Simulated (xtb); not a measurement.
# C2H5Se− (SMILES CC[Se-]) at GFN2-xTB

Aim: the vertical ionisation energy of C2H5Se− at GFN2-xTB, from 2 runs. 

Program for the calculation: xtb 6.7.1.

2 further runs of the same task are left out: 2 set aside as unsound or not needed.

## 1. The system as given

C2H5Se− has 8 atoms, charge -1, and is taken as a singlet. SMILES: `CC[Se-]`. The shape comes from GFN2-xTB, which is rough for such elements, and wasn't checked as a minimum.

Bond lengths: C1–C2 1.512 Å, C2–Se3 1.960 Å, C1–H4 1.094 Å, C1–H5 1.088 Å, C1–H6 1.089 Å, C2–H7 1.092 Å, C2–H8 1.092 Å. Some angles: C1–C2–Se3 112.4°, C1–C2–H7 111.1°, C1–C2–H8 111.0°, Se3–C2–H7 106.6°, Se3–C2–H8 106.7°, C2–C1–H4 110.5°, C2–C1–H5 110.1°, C2–C1–H6 110.1°, H7–C2–H8 108.8°, H4–C1–H5 109.0°.

## 2. Energy and gradient at GFN2-xTB

Input file .CHRG:

```
-1
```

Input file .UHF:

```
0
```

Input file in.coord:

```
$coord angs
    -0.4445200     0.5987400    -0.3231600  C
     0.2357200    -0.6317400     0.2343400  C
     2.0094700    -0.2355000     0.9681100  Se
    -1.4296100     0.3438600    -0.7246200  H
     0.1604200     1.0327200    -1.1171100  H
    -0.5627100     1.3471800     0.4584600  H
     0.3804500    -1.3858900    -0.5418300  H
    -0.3492200    -1.0693600     1.0458000  H
$end
```

Command:

```sh
$ xtb in.coord --gfn 2 --grad --json --parallel 1 > out.txt
```

What it wrote, shortened:

```text
* xtb version 6.7.1
[...]
          :  # basis functions                  23          :
[...]
          :  # electrons                        20          :
[...]
          :  Hamiltonian                  GFN2-xTB          :
[...]
          :  net charge                         -1          :
          :  unpaired electrons                  0          :
[...]
   *** convergence criteria satisfied after 11 iterations ***
[...]
         ::                     SUMMARY                     ::
         :::::::::::::::::::::::::::::::::::::::::::::::::::::
         :: total energy             -10.243730812497 Eh    ::
         :: gradient norm              0.000408791625 Eh/a0 ::
         :: HOMO-LUMO gap              4.835535264450 eV    ::
         ::.................................................::
         :: SCC energy               -10.347185360241 Eh    ::
         :: -> isotropic ES            0.112889673879 Eh    ::
         :: -> anisotropic ES          0.004323204869 Eh    ::
         :: -> anisotropic XC          0.005943579657 Eh    ::
         :: -> dispersion             -0.003933860293 Eh    ::
         :: repulsion energy           0.103454547744 Eh    ::
         :: add. restraining           0.000000000000 Eh    ::
         :: total charge              -1.000000000000 e     ::
         :::::::::::::::::::::::::::::::::::::::::::::::::::::
[...]
        10        2.0000           -0.1795162              -4.8849 (HOMO)
        11                         -0.0018135              -0.0493 (LUMO)
[...]
     #   Z          covCN         q      C6AA      α(0)
     1   6 C        3.781    -0.066    21.793     6.650
     2   6 C        3.791     0.108    18.814     6.177
     3  34 Se       0.999    -1.061   264.445    28.498
     4   1 H        0.924    -0.019     3.405     2.886
     5   1 H        0.925     0.026     2.646     2.544
     6   1 H        0.925     0.026     2.647     2.544
     7   1 H        0.925    -0.007     3.175     2.787
     8   1 H        0.925    -0.007     3.178     2.788
[...]
     #   Z sym  total        # sym  WBO       # sym  WBO       # sym  WBO
 ---------------------------------------------------------------------------
     1   6 C    3.997 --     2 C    1.032     5 H    0.990     6 H    0.990
                             4 H    0.983
     2   6 C    3.985 --     1 C    1.032     3 Se   0.987     7 H    0.983
                             8 H    0.983
     3  34 Se   1.019 --     2 C    0.987
     4   1 H    1.000 --     1 C    0.983
     5   1 H    0.999 --     1 C    0.990
     6   1 H    0.999 --     1 C    0.990
     7   1 H    1.000 --     2 C    0.983
     8   1 H    1.000 --     2 C    0.983
 ---------------------------------------------------------------------------
[...]
molecular dipole:
                 x           y           z       tot (Debye)
 q only:       -3.896       0.403      -1.866
   full:       -4.493       0.306      -2.121      12.651
molecular quadrupole (traceless):
[...]
          | TOTAL ENERGY              -10.243730812497 Eh   |
          | GRADIENT NORM               0.000408791625 Eh/α |
          | HOMO-LUMO GAP               4.835535264450 eV   |
           -------------------------------------------------
[...]
```

Standard error:

```text
normal termination of xtb
```

Wall time 0.025 s (1 thread of Intel Xeon 6975P-C (Granite Rapids), shared host).

## 3. Doublet neutral C2H5Se

Input file .CHRG:

```
0
```

Input file .UHF:

```
1
```

Input file mol.coord:

```
$coord
     -0.840021056919      1.131454619858     -0.610683894434  c
      0.445446242097     -1.193815581971      0.442838420045  c
      3.797347955652     -0.445030502349      1.829462758511  se
     -2.701571365026      0.649801225214     -1.369333344426  h
      0.303149864912      1.951557963424     -2.111031951081  h
     -1.063367787588      2.545801240573      0.866363839096  h
      0.718946304114     -2.618952538858     -1.023910306106  h
     -0.659930157242     -2.020797528630      1.976275581134  h
$end
```

Command:

```sh
$ xtb mol.coord --json --grad --gfn 2 -P 1 | tee out.txt
```

What it wrote, shortened:

```text
* xtb version 6.7.1
[...]
          :  # basis functions                  23          :
[...]
          :  # electrons                        19          :
[...]
          :  Hamiltonian                  GFN2-xTB          :
[...]
          :  net charge                          0          :
          :  unpaired electrons                  1          :
[...]
   *** convergence criteria satisfied after 12 iterations ***
[...]
         ::                     SUMMARY                     ::
         :::::::::::::::::::::::::::::::::::::::::::::::::::::
         :: total energy              -9.974526980022 Eh    ::
         :: gradient norm              0.006699298758 Eh/a0 ::
         :: HOMO-LUMO gap              4.950701941828 eV    ::
         ::.................................................::
         :: SCC energy               -10.077981527763 Eh    ::
         :: -> isotropic ES            0.002214393056 Eh    ::
         :: -> anisotropic ES          0.001151623942 Eh    ::
         :: -> anisotropic XC          0.004879196970 Eh    ::
         :: -> dispersion             -0.003500060587 Eh    ::
         :: repulsion energy           0.103454547742 Eh    ::
         :: add. restraining           0.000000000000 Eh    ::
         :: total charge              -0.000000000000 e     ::
         :::::::::::::::::::::::::::::::::::::::::::::::::::::
[...]
        10        1.4465           -0.3739470             -10.1756 (HOMO)
        11                         -0.1920120              -5.2249 (LUMO)
[...]
     #   Z          covCN         q      C6AA      α(0)
     1   6 c        3.781    -0.100    22.426     6.746
     2   6 c        3.791    -0.017    20.886     6.509
     3  34 se       0.999    -0.131   231.052    26.638
     4   1 h        0.924     0.043     2.408     2.427
     5   1 h        0.925     0.049     2.329     2.387
     6   1 h        0.925     0.049     2.330     2.387
     7   1 h        0.925     0.053     2.283     2.363
     8   1 h        0.925     0.053     2.283     2.363
[...]
          | TOTAL ENERGY               -9.974526980022 Eh   |
          | GRADIENT NORM               0.006699298758 Eh/α |
          | HOMO-LUMO GAP               4.950701941828 eV   |
           -------------------------------------------------
[...]
```

Standard error:

```text
normal termination of xtb
```

It took 0.025 s on 1 thread of Intel Xeon 6975P-C (Granite Rapids), shared host.

## 4. What came out

Level: GFN2-xTB.

```
                                              quantity          value
                         singlet C2H5Se−: total energy   -10.24373 Eh
                          singlet C2H5Se−: HOMO energy       -4.88 eV
                          singlet C2H5Se−: LUMO energy       -0.05 eV
                        singlet C2H5Se−: HOMO–LUMO gap        4.84 eV
                    singlet C2H5Se−: dispersion energy  -10.33 kJ/mol
             singlet C2H5Se−: largest force on an atom     0.012 eV/Å
       singlet C2H5Se−: mean polarisability (D4 model)     54.9 bohr³
                  doublet neutral C2H5Se: total energy    -9.97453 Eh
                 doublet neutral C2H5Se: dipole moment         2.50 D
   doublet neutral C2H5Se: HOMO energy (partly filled)      -10.18 eV
                   doublet neutral C2H5Se: LUMO energy       -5.22 eV
             doublet neutral C2H5Se: dispersion energy   -9.19 kJ/mol
      doublet neutral C2H5Se: largest force on an atom     0.201 eV/Å
doublet neutral C2H5Se: mean polarisability (D4 model)     51.8 bohr³
   vertical detachment energy (to the doublet neutral)       7.325 eV
```

**Reading.** Removing an electron at fixed nuclei costs 7.33 eV (169 kcal/mol). No empirical shift is applied, and without it xTB methods put this difference several eV too high.
